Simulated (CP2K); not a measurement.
**CH4O2SSi (SMILES OC(=S)O[SiH3]), step by step**

We compute a structure relaxation (GFN1-xTB), then vibrational wavenumbers of CH4O2SSi. 

The results are computed with CP2K 2026.2.

6 further runs of the same task are left out: 2 that didn't finish, 4 set aside as unsound or not needed.

## 1. The system as given

The species is CH4O2SSi (9 atoms), meant as a singlet with charge 0. SMILES: `OC(=S)O[SiH3]`. The coordinates come from a GFN2-xTB relaxation. This is one conformer, not always the lowest. The run starts from this shape.

Bond lengths: O1–C2 1.330 Å, C2–S3 1.631 Å, C2–O4 1.297 Å, O4–Si5 1.668 Å, O1–H6 0.969 Å, Si5–H7 1.457 Å, Si5–H8 1.453 Å, Si5–H9 1.457 Å. Some angles: O1–C2–S3 122.4°, O1–C2–O4 113.3°, S3–C2–O4 124.3°, C2–O4–Si5 126.0°, C2–O1–H6 110.7°, O4–Si5–H7 108.3°, O4–Si5–H8 96.4°, O4–Si5–H9 108.3°, H7–Si5–H8 115.1°, H7–Si5–H9 112.1°.

## 2. A structure relaxation at GFN1-xTB (run 1)

molecule.xyz reads:

```xyz
9

O     -1.888220     1.276070     0.291890
C     -0.716120     0.667180     0.443620
S      0.200480     0.856740     1.778930
O     -0.390730    -0.078880    -0.565980
Si     1.004210    -0.982450    -0.708610
H     -2.092950     1.822120     1.066230
H      2.144000    -0.075970    -0.655610
H      0.710160    -1.525850    -2.023330
H      1.029180    -1.958950     0.372850
```

qs.inp reads:

```
&FORCE_EVAL
  METHOD QUICKSTEP
  &DFT
    # Quickstep
    &QS
      METHOD XTB
      EPS_DEFAULT 1.0E-10
      &XTB
        GFN_TYPE 1
        CHECK_ATOMIC_CHARGES F
      &END
    &END
    # cluster boundary conditions
    &POISSON
      PERIODIC NONE
      POISSON_SOLVER ANALYTIC
    &END
    &SCF
      SCF_GUESS ATOMIC
      EPS_SCF 1.0E-07
      MAX_SCF 80
      ADDED_MOS 8
      &DIAGONALIZATION
        ALGORITHM STANDARD
      &END
      &MIXING
        METHOD BROYDEN_MIXING
        ALPHA 0.2
        NBUFFER 8
      &END
      &SMEAR ON
        METHOD FERMI_DIRAC
        ELECTRONIC_TEMPERATURE [K] 300
      &END
    &END
    &PRINT
      &MOMENTS
        PERIODIC F
        REFERENCE COM
        MAX_MOMENT 1
      &END
      &MULLIKEN OFF
      &END
      &HIRSHFELD OFF
      &END
    &END
  &END
  &SUBSYS
    # vacuum box
    &CELL
      ABC 20.2 19.8 19.8
      PERIODIC NONE
    &END
    &TOPOLOGY
      COORD_FILE_NAME molecule.xyz
      COORD_FILE_FORMAT XYZ
      &CENTER_COORDINATES
      &END
    &END
  &END
&END
&MOTION
  &GEO_OPT
    OPTIMIZER BFGS
    MAX_ITER 100
    MAX_FORCE 1.0E-04
    RMS_FORCE 6.7E-05
  &END
  &PRINT
    &TRAJECTORY
      &EACH
        GEO_OPT 1
      &END
    &END
    &FORCES ON
      &EACH
        GEO_OPT 1
      &END
    &END
    &RESTART OFF
    &END
    &RESTART_HISTORY OFF
    &END
  &END
&END
&GLOBAL
  PROJECT qs
  RUN_TYPE GEO_OPT
  PRINT_LEVEL LOW
&END
```

Launch:

```
$ OMP_NUM_THREADS=1 cp2k.psmp -i qs.inp -o qs.out
```

Log:

```text
CP2K| version string:                                       CP2K version 2026.2
[...]
 GLOBAL| Method name                                                        CP2K
[...]
 GLOBAL| Run type                                                        GEO_OPT
[...]
                             - Atoms:                                          9
[...]
                             - Spherical basis functions:                     38
[...]
 Number of electrons:                                                         30
[...]
     1 NoMix/Diag. 0.20E+00    0.0     1.39871701       -18.9005599372 -1.89E+01
[...]
  *** SCF run converged in    61 steps ***
[...]
 ENERGY| Total FORCE_EVAL ( QS ) energy [hartree]            -19.287964729954371
[...]
 OPT| Step number                                                              0
[...]
 OPT| Total energy [hartree]                                      -19.2879647300
[...]
 OPT| Step number                                                             14
[...]
 OPT| Total energy [hartree]                                      -19.2953036162
[...]
 OPT| Step number                                                             15
[...]
 OPT| Total energy [hartree]                                      -19.2953022924
[...]
 ***                    GEOMETRY OPTIMIZATION COMPLETED                      ***
[...]
    19 Broy./Diag. 0.20E+00    0.0     7.5776E-09       -19.2953032735  9.44E-07
  *** SCF run converged in    19 steps ***
[...]
  Fermi energy:                                                -0.32941164213436
[...]
 TB_DIPOLE| Moment [Debye]         -0.60258478       1.40154650       1.91069104
 TB_DIPOLE| Derivative [a.u.]       0.00000000       0.00000000       0.00000000
 ENERGY| Total FORCE_EVAL ( QS ) energy [hartree]            -19.295303273545525
[...]
```

Wall time 0.98 s (1 thread of Arm Neoverse V2, shared host).

Step by step:

| step | energy from the first frame kept (eV) | largest force (eV/Å) |
| --- | --- | --- |
| 1 | 0.0000 | 0.7904 |
| 2 | -0.0242 | 0.1841 |
| 3 | -0.0317 | 0.2258 |
| 4 | -0.0397 | 0.3896 |
| 5 | -0.0627 | 1.0664 |
| 6 | -0.0872 | 0.7650 |
| 7 | -0.0949 | 0.9006 |
| 8 | -0.1331 | 0.5090 |
| 9 | -0.1453 | 0.2282 |
| 10 | -0.1491 | 0.1626 |
| 11 | -0.1499 | 0.0936 |
| 12 | -0.1502 | 0.0365 |
| 13 | -0.1502 | 0.0175 |
| 14 | -0.1503 | 0.0087 |
| 15 | -0.1502 | 0.0030 |
| 16 | -0.1503 | 0.0030 |

After the run. Bond lengths: O1–C2 1.319 Å, C2–S3 1.648 Å, C2–O4 1.305 Å, O4–Si5 1.715 Å, O1–H6 0.969 Å, Si5–H7 1.443 Å, Si5–H8 1.464 Å, Si5–H9 1.443 Å. Some angles: O1–C2–S3 125.3°, O1–C2–O4 117.2°, S3–C2–O4 117.5°, C2–O4–Si5 108.5°, C2–O1–H6 110.7°, O4–Si5–H7 114.2°, O4–Si5–H8 95.6°, O4–Si5–H9 114.2°, H7–Si5–H8 104.4°, H7–Si5–H9 119.7°.

## 3. Vibrational wavenumbers at GFN1-xTB (run 2)

molecule.xyz reads:

```xyz
9

O      8.158998    11.295370    10.375260
C      9.285536    10.610615    10.342441
S     10.421966    10.590541    11.535600
O      9.515917     9.891809     9.277477
Si    11.026011     9.102395     9.468645
H      8.083930    11.792850    11.203706
H     12.167660     9.980311     9.378755
H     10.993122     8.414897     8.176215
H     11.017198     8.036970    10.441772
```

qs.inp reads:

```
&GLOBAL
    PROJECT qs
    RUN_TYPE VIBRATIONAL_ANALYSIS
    PRINT_LEVEL LOW
&END GLOBAL
&FORCE_EVAL
    METHOD QS
    &DFT
        CHARGE 0
        MULTIPLICITY 1
        &QS
            METHOD XTB
            EPS_DEFAULT 1.0E-10
            &XTB
                GFN_TYPE 1
                CHECK_ATOMIC_CHARGES F
            &END XTB
        &END QS
        &POISSON
            PERIODIC NONE
            POISSON_SOLVER ANALYTIC
        &END POISSON
        &SCF
            SCF_GUESS ATOMIC
            EPS_SCF 1.0E-08
            MAX_SCF 80
            ADDED_MOS 8
            &DIAGONALIZATION
                ALGORITHM STANDARD
            &END DIAGONALIZATION
            &MIXING
                METHOD BROYDEN_MIXING
                ALPHA 0.2
                NBUFFER 8
            &END MIXING
            &SMEAR ON
                METHOD FERMI_DIRAC
                ELECTRONIC_TEMPERATURE [K] 300
            &END SMEAR
        &END SCF
        ! extra output
        &PRINT
            &MOMENTS
                PERIODIC F
                REFERENCE COM
                MAX_MOMENT 1
            &END MOMENTS
            &MULLIKEN OFF
            &END MULLIKEN
            &HIRSHFELD OFF
            &END HIRSHFELD
        &END PRINT
    &END DFT
    &SUBSYS
        ! box in angstrom
        &CELL
            ABC [angstrom] 20.1 19.8 19.4
            PERIODIC NONE
        &END CELL
        &TOPOLOGY
            COORD_FILE_NAME molecule.xyz
            COORD_FILE_FORMAT XYZ
            &CENTER_COORDINATES
            &END CENTER_COORDINATES
        &END TOPOLOGY
    &END SUBSYS
&END FORCE_EVAL
! normal modes by finite differences
&VIBRATIONAL_ANALYSIS
    DX 0.02
    INTENSITIES T
    NPROC_REP 1
    &PRINT
        &PROGRAM_RUN_INFO ON
        &END PROGRAM_RUN_INFO
    &END PRINT
&END VIBRATIONAL_ANALYSIS
```

Launch:

```
$ OMP_NUM_THREADS=1 cp2k.psmp qs.inp > qs.out
```

Log:

```text
CP2K| version string:                                       CP2K version 2026.2
 CP2K| Input file name                                                    qs.inp

[... 73 lines left out ...]
 VIB|                                     Total energy:         -19.295228732310
[... 9 lines left out ...]
 VIB|                                     Total energy:         -19.295251243757
[... 9 lines left out ...]
 VIB|                                     Total energy:         -19.295217392755
[... 9 lines left out ...]
 VIB|                                     Total energy:         -19.295199218292
[... 9 lines left out ...]
 VIB|                                     Total energy:         -19.295238500111
[... 9 lines left out ...]
 VIB|                                     Total energy:         -19.295203574419
[... 6 lines left out ...]
Program received signal SIGABRT: Process abort signal.

Backtrace for this error:
#0  0x4793960ef957 in ???
#1  0x4793b69a4cac in __pthread_kill_implementation
#2  0x4793b694bfb7 in raise
#3  0x4793b6935d37 in abort
#4  0x4793967c2d83 in ???
#5  0x4793967c4297 in ???
#6  0x4793976999ab in ???
#7  0x4793976a3c7b in ???
#8  0x47939751555b in ???
#9  0x4793963a4d13 in ???
#10  0x47939619a0cf in ???
#11  0x479396195f43 in ???
#12  0x4793961969cb in ???
#13  0x479398754dcb in ???
#14  0x479397d8807b in ???
#15  0x479396a76e43 in ???
#16  0x479396a79d0b in ???
#17  0x479396190db3 in ???
#18  0x47939618ef13 in ???
#19  0x4793b6936573 in __libc_start_call_main
#20  0x4793b6936657 in __libc_start_main_impl
#21  0x47939618f06f in ???
#22  0xffffffffffffffff in ???
```

It took 0.8 s on 1 thread of Arm Neoverse V2, shared host; peak memory 0.17 GiB.

The program stopped with an error.

## 4. Summary of results

| quantity | value |
| --- | --- |
| run 1, GFN1-xTB: total energy at the end | -19.29530 Eh |
| run 1, GFN1-xTB: dipole moment (from atomic charges alone) | 2.45 D |
| run 1, GFN1-xTB: dispersion energy | -8.55 kJ/mol |
| run 2, GFN1-xTB | no result (crashed) |

In words: The dipole (run 1, GFN1-xTB) comes from point charges on the atoms alone, without atomic dipoles, so it is partial. The optimisation (run 1, GFN1-xTB) took 15 steps and changed the energy by -0.200 eV. 1 of the 2 runs did not end normally.
